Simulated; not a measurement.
# SrCrS4: candidate structures

Which of 2 starting structures gives the lowest energy for SrCrS4? Each is relaxed alike.


Method: DFT PBE, scalar-relativistic, plane waves, PAW.

1 further run of the same task is left out (it didn't finish).

## (1) The structure to begin with

The structure is cubic, space group F-43m (No. 216). Conventional cell: a = 7.829 Å, b = 7.829 Å, c = 7.829 Å, α = 90.00°, β = 90.00°, γ = 90.00°. Sr (site symmetry -43m) is surrounded by 12 S at 3.25 Å and 4 Cr at 3.39 Å. Cr (site symmetry -43m) has 12 S at 3.24 Å and 4 Sr at 3.39 Å in its first shell of neighbours. Around S (site symmetry 3m) lie 6 S at 2.75 to 2.79 Å and 3 Cr at 3.24 Å and 3 Sr at 3.25 Å.

As a file:

```xyz
6
Lattice="0.0000 3.9145 3.9145 3.9145 0.0000 3.9145 3.9145 3.9145 0.0000" Properties=species:S:1:pos:R:3 pbc="T T T"
Sr    1.9573    1.9573    1.9573
Cr    0.0000    0.0000    0.0000
S     2.9299    4.8992    2.9299
S     2.9299    2.9299    4.8992
S     4.8992    4.8992    4.8992
S     4.8992    2.9299    2.9299
```

This is candidate A: HoCdCu4 type (F-43m, No. 216).

## (2) A first look at the start (candidate A)

Contents of input.yaml:

```yaml
crystal:
  lattice:
    - [0.0, 3.9145169021, 3.9145169021]
    - [3.9145169021, 0.0, 3.9145169021]
    - [3.9145169021, 3.9145169021, 0.0]
  atoms:
    - { symbol: Sr, position: [0.25, 0.25, 0.25] }
    - { symbol: Cr, position: [0.0, 0.0, 0.0], spin: 3.0 }
    - { symbol: S, position: [0.62577, 0.12269, 0.62577] }
    - { symbol: S, position: [0.62577, 0.62577, 0.12269] }
    - { symbol: S, position: [0.62577, 0.62577, 0.62577] }
    - { symbol: S, position: [0.12269, 0.62577, 0.62577] }
basis:
  ecutwfc: 420
kpoints:
  mp_grid: { grid: [4, 4, 4] }
hamiltonian:
  xc: pbe
scf:
  occupations: { method: gaussian, width: 0.1 }
  lower_state_search: "off"
output:
  forces: true
  stress: true
  eigenvalues: true
  populations: true
magnetization:
  spin_polarized: true
```

Run with:

```bash
> dft run input.yaml --threads 1 --pin off --max-ram 2560MiB --backend cpu --events-out ev --progress --plain --runs-dir out
```

The log of the run (excerpt; [...] marks lines left out):

```text
[...]
SCF converged after 11 iterations
Magnetization: 4.8401 μB (26.4200 up, 21.5800 down)
Absolute magnetization: 5.1637 μB (∫|ρ↑−ρ↓|, with the PAW one-centre terms)
Spin contamination: 0.2281 ħ² per cell (⟨S²⟩ above its minimum at these occupations)
Per-site moments (μB) at R_I (Å): [(0.06491803351504816, 1.339626685804111), (4.426905072279631, 1.3381271586992483), (-0.018400107095042587, 1.134758905843841), (-0.018400107095042473, 1.134758905843841), (-0.018400107095042834, 1.134758905843841), (-0.018400107095042823, 1.134758905843841)]
Free energy (F): -10528.438440 eV
[...]
E sigma→0 (E₀):  -10528.424718 eV
Entropy (-TS):   -0.027444 eV (-4.574 meV/atom)
Fermi energy:    9.100344 eV
[...]
--- Forces (eV/Å), atoms counted from 1 ---
  atom   1  Sr     0.00000000    -0.00000000     0.00000000
  atom   2  Cr    -0.00000000    -0.00000000    -0.00000000
  atom   3  S     -0.00204744     0.00204744    -0.00204744
  atom   4  S     -0.00204744    -0.00204744     0.00204744
  atom   5  S      0.00204744     0.00204744     0.00204744
  atom   6  S      0.00204744    -0.00204744    -0.00204744
[...]
--- Stress (GPa, compression-positive) ---
        1.604996      -0.000000       0.000000
        0.000000       1.604996      -0.000000
       -0.000000      -0.000000       1.604996
  P = ⅓ Tr σ = 1.6050 GPa (16.050 kbar)
--- Band table (eV; the first three rows and the last of 16) ---
[...]
--- Löwdin populations: 6 sites ---
  site symbol       q [e]    m [muB]
     0     Sr      8.3708     0.0465
     1     Cr     13.4947     4.7630
     2      S      6.3858    -0.0178
     3      S      6.3858    -0.0178
     4      S      6.3858    -0.0178
     5      S      6.3858    -0.0178
  spilling = 0.012316 (of n_electrons = 48.000000)
```

Wall time 9.5 s (1 thread of Arm Neoverse V1, shared host); peak memory 0.37 GiB.

By site:

```tsv
atom	moment in the atom's sphere (μB)	Löwdin electrons
Sr1	0.06	8.37
Cr2	4.43	13.49
S3	-0.02	6.39
S4	-0.02	6.39
S5	-0.02	6.39
S6	-0.02	6.39
```

The Löwdin counts miss 0.59 of the 48 electrons, which the atomic orbitals do not span, so they are no charges.

The probe gives pressure 1.6 GPa, largest force 0.00 eV/Å, gap on this mesh none (metal). The gap decides the next run's mesh: 8×8×8 points.

## (3) The relaxation (candidate A)

Edit input.yaml of step 2 so:

```diff
@@ -7,3 +7,3 @@
     - { symbol: Sr, position: [0.25, 0.25, 0.25] }
-    - { symbol: Cr, position: [0.0, 0.0, 0.0], spin: 3.0 }
+    - { symbol: Cr, position: [0.0, 0.0, 0.0], spin: 4.87 }
     - { symbol: S, position: [0.62577, 0.12269, 0.62577] }
@@ -15,3 +15,3 @@
 kpoints:
-  mp_grid: { grid: [4, 4, 4] }
+  mp_grid: { grid: [8, 8, 8] }
 hamiltonian:
@@ -20,3 +20,2 @@
   occupations: { method: gaussian, width: 0.1 }
-  lower_state_search: "off"
 output:
@@ -26,3 +25,12 @@
   populations: true
+  write_density: true
+  write_potential: true
+  elf: true
+  volumetric_format: npy
 magnetization:
   spin_polarized: true
+relax:
+  adjacent_minimum: "off"
+  f_tol: 0.01
+  max_steps: 80
+  cell: { stress_tol: 0.05 }
```

Run with:

```bash
> dft run input.yaml --threads 1 --pin off --max-ram 2560MiB --backend cpu --events-out ev --progress --plain --runs-dir out
```

The log of the run:

```text
Warning: RAYON_NUM_THREADS=1 ignored (pool sized by the plan → 1); use --threads N
Engine: dft, aarch64-unknown-linux-gnu
Pseudopotentials: kind: paw
Pseudopotential: Sr, paw, valence charge 10, recommended cutoff 420 eV (normal), Sr.paw
Pseudopotential: Cr, paw, valence charge 14, recommended cutoff 420 eV (normal), Cr.paw
Pseudopotential: S, paw, valence charge 6, recommended cutoff 420 eV (normal), S.paw
Functional definition: PBE
  parameter kappa = 0.804
  parameter beta = 0.06672455060314922
  exchange = pbe_x(kappa = kappa, mu = beta*pi^2/3)
  correlation = pbe_c(beta = beta)
Crystal: 6 atoms, lattice volume = 119.968 Å³
Basis set: ecut = 420 eV, 2397 PW (Γ), exchange–correlation on 80×80×80 points (8 copies of the dense FFT grid, shifted against one another)
Bands: 33, of which v1, the nominal top of the filled ones, is band 24 counted from 1 (23 counted from 0)
Symmetry: 24 space group operations
Space group: F-43m (ITA 216), of the structure as read, at distance tolerance 4.9e-5 Å
Magnetic group: BNS 216.74 (UNI 1576), of the structure as read, at distance tolerance 4.9e-5 Å
k-points: 29 of 512 (time reversal used)
Non-local potential: Sr, projectors of the file, l = 0: 3, l = 1: 2, l = 2: 2
Non-local potential: Cr, projectors of the file, l = 0: 3, l = 1: 2, l = 2: 3, l = 3: 1
Non-local potential: S, projectors of the file, l = 0: 2, l = 1: 2, l = 2: 2
PAW form: soft (Blöchl's): semilocal exchange-correlation on the pseudo side does not see the compensation charge
PAW one-centre angular grid: Sr, 110 points (default); XC on 64 Gauss nodes
PAW one-centre angular grid: Cr, 590 points (default); XC on 64 Gauss nodes
PAW one-centre angular grid: S, 110 points (default); XC on 64 Gauss nodes
Initial density: superposition of atomic densities (chi_scale 0.1, normalization cell, long waves kept (reshape's long-wave potential 0.00 eV rms))
Starting moments: Σ|m| = 4.87 μB on 1 of 6 sites
Initial wavefunctions: pseudopotential atomic-orbital guess
Functional: x = pbe(κ = 0.804, μ = 0.2195149727645171), c = pbe(β = 0.06672455060314922)
SCF iter   1: F=—  HF=-10530.964681 eV  |F-HF|=—  |Δ(HF+E_count)|=         —  Δρ=3.79e-2 (↑3.79e-2 ↓2.49e-2)  dr2=9.63e0  dr2_m=1.38e-1  M=5.322 μB ∫|m|=5.322 μB  β_m=0.30  ethr=3.10e-3  ⟨swp⟩=7.4  Hψ=9677  notcnv=0
Mixer restart at iter 1: flushing history
preconditioner: auto → Kerker (q_TF=auto, 2.342 Å⁻¹)  [metal: Δε(μ)=0.016 eV  Ē_g=9.480 eV  σ=0.100 eV  W_gap=0.09  n_scr=26 (ndim 8)  ℏωp=20.9 eV  f_vac=0.000  D(μ)=3.91/eV (n_scr^D=26)]
spin=Collinear: Kerker preconditioning applied to the charge; magnetization (m = ρ↑ − ρ↓) channel mixes plain (no charge-response kernel on spin).
SCF iter   2: F=—  HF=-10529.686582 eV  |F-HF|=—  |Δ(HF+E_count)|=    1.28e0  Δρ=1.78e-2 (↑1.78e-2 ↓1.62e-2)  dr2=3.57e0  dr2_m=1.20e-2  M=5.283 μB ∫|m|=5.288 μB  β_m=0.45  ethr=3.10e-3  ⟨swp⟩=2.9  Hψ=3542  notcnv=0  defer=146
SCF iter   3: F=—  HF=-10528.866604 eV  |F-HF|=—  |Δ(HF+E_count)|=   8.20e-1  Δρ=6.33e-3 (↑5.91e-3 ↓6.33e-3)  dr2=5.26e-1  dr2_m=1.69e-3  M=5.122 μB ∫|m|=5.157 μB  β_m=0.56  ethr=3.10e-3  ⟨swp⟩=3.3  Hψ=3460  notcnv=0  defer=142
SCF iter   4: F=—  HF=-10528.710474 eV  |F-HF|=—  |Δ(HF+E_count)|=   1.56e-1  Δρ=3.65e-3 (↑3.65e-3 ↓2.59e-3)  dr2=7.96e-2  dr2_m=1.55e-3  M=5.050 μB ∫|m|=5.119 μB  β_m=0.78  ethr=1.10e-3  ⟨swp⟩=3.2  Hψ=3680  notcnv=0  defer=146
SCF iter   5: F=—  HF=-10528.686322 eV  |F-HF|=—  |Δ(HF+E_count)|=         —  Δρ=3.19e-3 (↑3.19e-3 ↓9.07e-4)  dr2=8.17e-3  dr2_m=3.42e-3  M=5.059 μB ∫|m|=5.144 μB  β_m=0.78  ethr=1.66e-4  ⟨swp⟩=2.6  Hψ=3383  notcnv=0  defer=144
Mixer restart at iter 5: flushing history
SCF iter   6: F=—  HF=-10528.691044 eV  |F-HF|=—  |Δ(HF+E_count)|=   4.72e-3  Δρ=1.09e-3 (↑1.09e-3 ↓3.56e-4)  dr2=1.98e-3  dr2_m=2.66e-4  M=5.054 μB ∫|m|=5.137 μB  β_m=0.70  ethr=1.70e-5  ⟨swp⟩=2.1  Hψ=3723  notcnv=0  defer=144
SCF iter   7: F=—  HF=-10528.689976 eV  |F-HF|=—  |Δ(HF+E_count)|=   1.07e-3  Δρ=9.56e-4 (↑9.56e-4 ↓2.40e-4)  dr2=1.30e-3  dr2_m=2.29e-4  M=5.062 μB ∫|m|=5.145 μB  β_m=0.78  ethr=4.13e-6  ⟨swp⟩=2.0  Hψ=3527  notcnv=0  defer=143
SCF iter   8: F=—  HF=-10528.690270 eV  |F-HF|=—  |Δ(HF+E_count)|=   2.94e-4  Δρ=2.38e-4 (↑2.38e-4 ↓1.14e-4)  dr2=1.27e-4  dr2_m=1.31e-5  M=5.061 μB ∫|m|=5.143 μB  β_m=0.84  ethr=2.70e-6  ⟨swp⟩=1.5  Hψ=2114  notcnv=0  defer=143
SCF iter   9: F=—  HF=-10528.690287 eV  |F-HF|=—  |Δ(HF+E_count)|=   1.69e-5  Δρ=7.25e-5 (↑7.25e-5 ↓5.00e-5)  dr2=3.39e-5  dr2_m=5.14e-7  M=5.060 μB ∫|m|=5.142 μB  β_m=0.92  ethr=2.64e-7  ⟨swp⟩=2.2  Hψ=3029  notcnv=0  defer=143
SCF iter  10: F=—  HF=-10528.690284 eV  |F-HF|=—  |Δ(HF+E_count)|=   2.52e-6  Δρ=2.17e-5 (↑1.93e-5 ↓2.17e-5)  dr2=3.89e-6  dr2_m=2.19e-8  M=5.061 μB ∫|m|=5.143 μB  β_m=0.89  ethr=7.06e-8  ⟨swp⟩=1.7  Hψ=2192  notcnv=0  defer=142
SCF iter  11: F=—  HF=-10528.690284 eV  |F-HF|=—  |Δ(HF+E_count)|=   3.52e-7  Δρ=3.85e-6 (↑3.85e-6 ↓3.24e-6)  dr2=8.96e-8  dr2_m=3.34e-9  M=5.061 μB ∫|m|=5.143 μB  β_m=0.95  ethr=8.10e-9  ⟨swp⟩=2.4  Hψ=2946  notcnv=0  defer=142
SCF iter  12: F=-10528.690284 eV  HF=-10528.690284 eV  |F-HF|=1.02e-9  |Δ(HF+E_count)|=   7.25e-9  Δρ=4.64e-7 (↑4.64e-7 ↓4.11e-7)  dr2=1.50e-9  dr2_m=1.14e-11  M=5.061 μB ∫|m|=5.143 μB  ethr=1.87e-10  ⟨swp⟩=14.6  Hψ=14519  notcnv=0
SCF 1 converged in 12 iterations: F = -10528.690284 eV  dr2 = 1.50e-9
relax step   1: F+E_penalty+E_count = -10528.69028375 eV  Δ(F+E_penalty+E_count) = +0.000e0 eV  max|allowed force component| = 1.001e-2 eV/Å  Δτ_max = 0.0000 Å  P = +0.879 GPa  Ω = 119.968 Å³  (12 SCF iters, dr2 threshold 1.00e-7 eV, accepted)
[... 16 lines left out ...]
relax step   2: F+E_penalty+E_count = -10528.69528933 eV  Δ(F+E_penalty+E_count) = -5.006e-3 eV  max|allowed force component| = 8.337e-3 eV/Å  Δτ_max = 0.0022 Å  P = -0.051 GPa  Ω = 121.995 Å³  energy of the carried Pulay correction = -1.639e-4 eV  (7 SCF iters, dr2 threshold 6.00e-7 eV, accepted)
[... 11 lines left out ...]
relax step   3: F+E_penalty+E_count = -10528.69535080 eV  Δ(F+E_penalty+E_count) = -6.147e-5 eV  max|allowed force component| = 1.602e-3 eV/Å  Δτ_max = 0.0010 Å  P = +0.001 GPa  Ω = 121.882 Å³  energy of the carried Pulay correction = -1.549e-4 eV  (6 SCF iters, dr2 threshold 6.51e-9 eV, accepted)
[... 15 lines left out ...]
relax step   4: F+E_penalty+E_count = -10528.69551881 eV  Δ(F+E_penalty+E_count) = -1.680e-4 eV  max|allowed force component| = 1.606e-3 eV/Å  Δτ_max = 0.0000 Å  P = +0.002 GPa  Ω = 121.882 Å³  stress off target by 2.49e-3 GPa  SCF on the basis re-selected at this cell (its energy is not comparable with the rows above)  (9 SCF iters)
basis re-selected at this cell: Δ(F+E_penalty+E_count) = -1.680e-4 eV, ΔP = +0.002 GPa vs the last step (what re-selecting the basis moved, of the pressure what is left beyond the Pulay correction that the steps carried, after the strain that the cell walked since its last selection, with what the two solves' SCF thresholds leave and, on support functions, any second-order correction that the steps lacked; it is no measure of the basis error at this ecutwfc). This SCF's stress stands 2.49e-3 GPa from its target on what of the cell is left free (relax.cell.stress_tol is 5.00e-2 GPa) and its largest allowed force component is 1.61e-3 eV/Å (relax.f_tol is 1.00e-2 eV/Å): within both
SCF converged after 9 iterations
Magnetization: 5.0593 μB (26.5297 up, 21.4703 down)
Absolute magnetization: 5.1473 μB (∫|ρ↑−ρ↓|, with the PAW one-centre terms)
Spin contamination: 0.0993 ħ² per cell (⟨S²⟩ above its minimum at these occupations)
Per-site moments (μB) at R_I (Å): [(0.06875211343666104, 1.3468005514041979), (4.486304300441682, 1.345124939969306), (0.009844935321230432, 1.1399744073804), (0.00984493532123102, 1.1399744073804), (0.009844935321230673, 1.1399744073804), (0.009844935321230914, 1.1399744073804)]
Free energy (F): -10528.695519 eV
Harris-Foulkes:  -10528.695519 eV  (|F-HF|=1.82e-12)
Internal energy: -10528.686292 eV  (E = F + TS)
E sigma→0 (E₀):  -10528.690905 eV
Entropy (-TS):   -0.009227 eV (-1.538 meV/atom)
Fermi energy:    9.010357 eV
--- Per-component energies (eV) ---
  E_band       = -307.656155
  E_kinetic    = 1008.964492
  E_local      = -2853.830976  (includes V_loc(G=0)·N_el)
  E_nonlocal   = 408.449926
  E_hartree    = 1062.423228
  E_xc         = -695.988414
  E_vxc        = -682.727592  (∫ρ·V_xc dr)
  E_paw        = -6299.308829  (= ΣΔE_a)
  E_vpaw       = -313.358856  (= ΣTr[D̂ρ^β])
  E_aug_tail   = 0.000400  (compensation charges beyond the density's cutoff)
  E_ewald      = -3159.396119
  E_smearing   = -0.009227  (= −TS)
  E_closure    = -0.000000  (closes the sum)
  Σ components = -10528.695519   (vs F -10528.695519, Δ=0.00e0)
--- Forces (eV/Å), atoms counted from 1 ---
  atom   1  Sr     0.00000000    -0.00000000    -0.00000000
  atom   2  Cr    -0.00000000    -0.00000000     0.00000000
  atom   3  S      0.00160623    -0.00160623     0.00160623
  atom   4  S      0.00160623     0.00160623    -0.00160623
  atom   5  S     -0.00160623    -0.00160623    -0.00160623
  atom   6  S     -0.00160623     0.00160623     0.00160623
  max |Σ_I F_I| component: 1.68e-16 eV/Å
--- Stress (GPa, compression-positive) ---
        0.002493       0.000000       0.000000
       -0.000000       0.002493      -0.000000
        0.000000       0.000000       0.002493
  P = ⅓ Tr σ = 0.0025 GPa (0.025 kbar)
--- Band table (eV; the first three rows and the last of 58) ---
  k-point 0 ↑: bands = ["-63.1758", "-34.6154", "-34.6154", "-34.6154", "-26.6575", "-8.7110", "-8.7110", "-8.7110", "-6.4054", "-2.8283", "-2.8283", "-2.8283", "1.4857", "3.5321", "3.5321", "3.5321", "4.4651", "4.4651", "7.6010", "8.0804", "8.0804", "8.0804", "8.5707", "8.5707", "9.5521", "9.5521", "9.5521", "10.5315", "10.5315", "10.5315", "11.6949", "11.6949", "11.6949"]
[... 3 lines left out ...]
--- Relaxed structure (3 steps of the walk, 3 accepted, 1 SCFs on fresh bases) ---
  F+E_penalty+E_count = -10528.69551881 eV   max|allowed force component| = 1.606e-3 eV/Å   (the final SCF, on the basis selected at the relaxed cell)
  cell:  # Å, volume = 121.8822 Å³
    - [2.445778575789883e-33, 3.9352292980081804, 3.9352292980081804]
    - [3.9352292980081804, 2.815193048174813e-33, 3.9352292980081804]
    - [3.9352292980081804, 3.9352292980081804, -6.534814632188594e-33]
  atoms:
    - { symbol: Sr, position: [0.24999999999999997, 0.24999999999999997, 0.24999999999999997] }
    - { symbol: Cr, position: [-4.616159965587835e-21, -4.616159965588238e-21, 1.3848479896763908e-20] }
    - { symbol: S, position: [0.6258558908100874, 0.12243232756973776, 0.6258558908100874] }
    - { symbol: S, position: [0.6258558908100874, 0.6258558908100874, 0.12243232756973776] }
    - { symbol: S, position: [0.6258558908100874, 0.6258558908100874, 0.6258558908100874] }
    - { symbol: S, position: [0.12243232756973776, 0.6258558908100874, 0.6258558908100874] }
--- Löwdin populations: 6 sites ---
  site symbol       q [e]    m [muB]
     0     Sr      8.3771     0.0508
     1     Cr     13.5207     4.8330
     2      S      6.3800     0.0165
     3      S      6.3800     0.0165
     4      S      6.3800     0.0165
     5      S      6.3800     0.0165
  spilling = 0.012126 (of n_electrons = 48.000000)
```

It took 2.1 min on 1 thread of Arm Neoverse V1, shared host; peak memory 0.49 GiB.

The steps of the relaxation:

```csv
step,energy from step 1 (eV/cell),largest force component (eV/Å),pressure (GPa),volume (Å³)
1,0.0000,0.0100,0.88,119.97
2,-0.0050,0.0083,-0.05,121.99
3,-0.0051,0.0016,0.00,121.88
4,-0.0052,0.0016,0.00,121.88
```

Step 1 is the start. Step 4 repeats the geometry before it on a plane-wave basis chosen anew for that cell, so its energy need not be comparable with the rows above.

Lengths and angles in the start's conventional setting:

|  | before | after | change |
| --- | --- | --- | --- |
| a (Å) | 7.829 | 7.870 | +0.5 % |
| b (Å) | 7.829 | 7.870 | +0.5 % |
| c (Å) | 7.829 | 7.870 | +0.5 % |
| volume (Å³/atom) | 19.99 | 20.31 | +1.6 % |
| shortest distance (Å) | 2.751 | 2.764 | +0.5 % |
| space group (0.01 Å) | F-43m | F-43m | same |

Forces and stress were held to the start's 24 operations: a distortion of lower symmetry was not tested.

Per atom:

```tsv
atom	moment in the atom's sphere (μB)	Löwdin electrons
Sr1	0.07	8.38
Cr2	4.49	13.52
S3	0.01	6.38
S4	0.01	6.38
S5	0.01	6.38
S6	0.01	6.38
```

The Löwdin counts miss 0.58 of the 48 electrons, which the atomic orbitals do not span, so they are no charges.

Axes a, b and c in the maps are those of this run's conventional cell (a, b, c = 7.870, 7.870, 7.870 Å).

Density in a lattice plane of the grid's cell (edges 7.87 and 7.87 Å, at 0.126 of the third edge), which holds S.

Values in e/Å³, 12 rows by 12 columns:
```
0.15 0.10 0.06 0.07 0.09 0.12 0.42 0.98 1.06 0.45 0.09 0.10
0.07 0.06 0.12 0.25 0.12 0.09 0.45 1.06 0.96 0.44 0.12 0.09
0.16 0.07 0.25 0.64 0.25 0.07 0.16 0.45 0.44 0.26 0.44 0.45
0.45 0.09 0.12 0.25 0.12 0.06 0.08 0.09 0.12 0.44 0.96 1.06
0.42 0.12 0.09 0.07 0.06 0.10 0.15 0.10 0.09 0.45 1.06 0.98
0.24 0.42 0.45 0.16 0.07 0.15 0.34 0.15 0.08 0.16 0.45 0.42
0.42 0.98 1.06 0.45 0.09 0.10 0.15 0.10 0.06 0.07 0.09 0.12
0.45 1.06 0.96 0.44 0.12 0.09 0.07 0.06 0.12 0.25 0.12 0.09
0.16 0.45 0.44 0.26 0.44 0.45 0.16 0.07 0.25 0.64 0.25 0.07
0.08 0.09 0.12 0.44 0.96 1.06 0.45 0.09 0.12 0.25 0.12 0.06
0.15 0.10 0.09 0.45 1.06 0.98 0.42 0.12 0.09 0.07 0.06 0.10
0.34 0.15 0.08 0.16 0.45 0.42 0.24 0.42 0.45 0.16 0.07 0.15
```
Columns run along the first of these edges and rows up along the second, over one cell in 12 and 12 even steps from the bottom left corner. Atoms in the plane (fractional): S at (0.37, 0.13), S at (0.87, 0.63), S at (0.13, 0.37), S at (0.63, 0.87).

ELF in the same plane.

Ten even steps from '0' (0.04) to '9' (0.88):
```
111110123322589899831000
111100000013894049941000
011001110005995038830000
100025651004899888522332
510037873001589874247898
840015752000123322588899
950000110011000003883059
831000000111100014994049
522332101111100013899898
247998521111211112589974
589899831000111110123322
894049941000111100000013
995038830000011001110005
899888522332100025651004
589874247898510037873001
123322588899840015752000
000003883059950000110011
100014994049831000000111
100013899898522332101111
211112589974247998521111
```
Columns run along the first of these edges and rows up along the second, over one cell in 24 and 20 even steps from the bottom left corner. Atoms in the plane (fractional): S at (0.37, 0.13), S at (0.87, 0.63), S at (0.13, 0.37), S at (0.63, 0.87).

Both are smooth fields of the valence electrons: close to the nuclei they are not physical.

Spin density (up less down) in a lattice plane of the grid's cell (edges 7.87 and 7.87 Å, at 0.126 of the third edge), which holds S.

Ten even steps from '0' (-0.01 e/Å³) to '9' (0.20 e/Å³):
```
764210000000000000001135
343210000000000000000123
121110000000000000000011
011000000000000000000000
000000000000000000000000
000000000011000000000000
000000001112111000000000
000000001234332100000000
000000001246753210000000
000000001258985210000000
000000001135764210000000
000000000123343210000000
000000000011121110000000
000000000000011000000000
000000000000000000000000
000000000000000000000011
111000000000000000001112
332100000000000000001234
753210000000000000001246
985210000000000000001258
```
Columns run along the first of these edges and rows up along the second, over one cell in 24 and 20 even steps from the bottom left corner. Atoms in the plane (fractional): S at (0.37, 0.13), S at (0.87, 0.63), S at (0.13, 0.37), S at (0.63, 0.87).

Outside the cores ELF peaks at 0.89 beside S, off the lines to its neighbours, 0.8 Å from S.

## (4) Candidate B: MgInCu4 type (F-43m, No. 216)

The structure is cubic, space group F-43m (No. 216). The conventional cell has a = 7.859 Å, b = 7.859 Å, c = 7.859 Å, α = 90.00°, β = 90.00°, γ = 90.00°. Sr (site symmetry -43m) is surrounded by 12 S at 3.26 Å and 4 Cr at 3.40 Å. Cr (site symmetry -43m) is surrounded by 12 S at 3.26 Å and 4 Sr at 3.40 Å. S (site symmetry 3m) is surrounded by 6 S at 2.78 Å and 3 Cr at 3.26 Å and 3 Sr at 3.26 Å.

```cif
data_structure
_symmetry_space_group_name_H-M 'P 1'
_symmetry_Int_Tables_number 1
_cell_length_a 5.5570
_cell_length_b 5.5570
_cell_length_c 5.5570
_cell_angle_alpha 60.000
_cell_angle_beta 60.000
_cell_angle_gamma 60.000
_cell_volume 121.34
loop_
_atom_site_label
_atom_site_type_symbol
_atom_site_fract_x
_atom_site_fract_y
_atom_site_fract_z
_atom_site_occupancy
Sr1 Sr 0.00000 0.00000 0.00000 1
Cr1 Cr 0.75000 0.75000 0.75000 1
S1 S 0.37500 0.87500 0.37500 1
S2 S 0.37500 0.37500 0.87500 1
S3 S 0.37500 0.37500 0.37500 1
S4 S 0.87500 0.37500 0.37500 1
```

(Continued in part 2 of 2.)
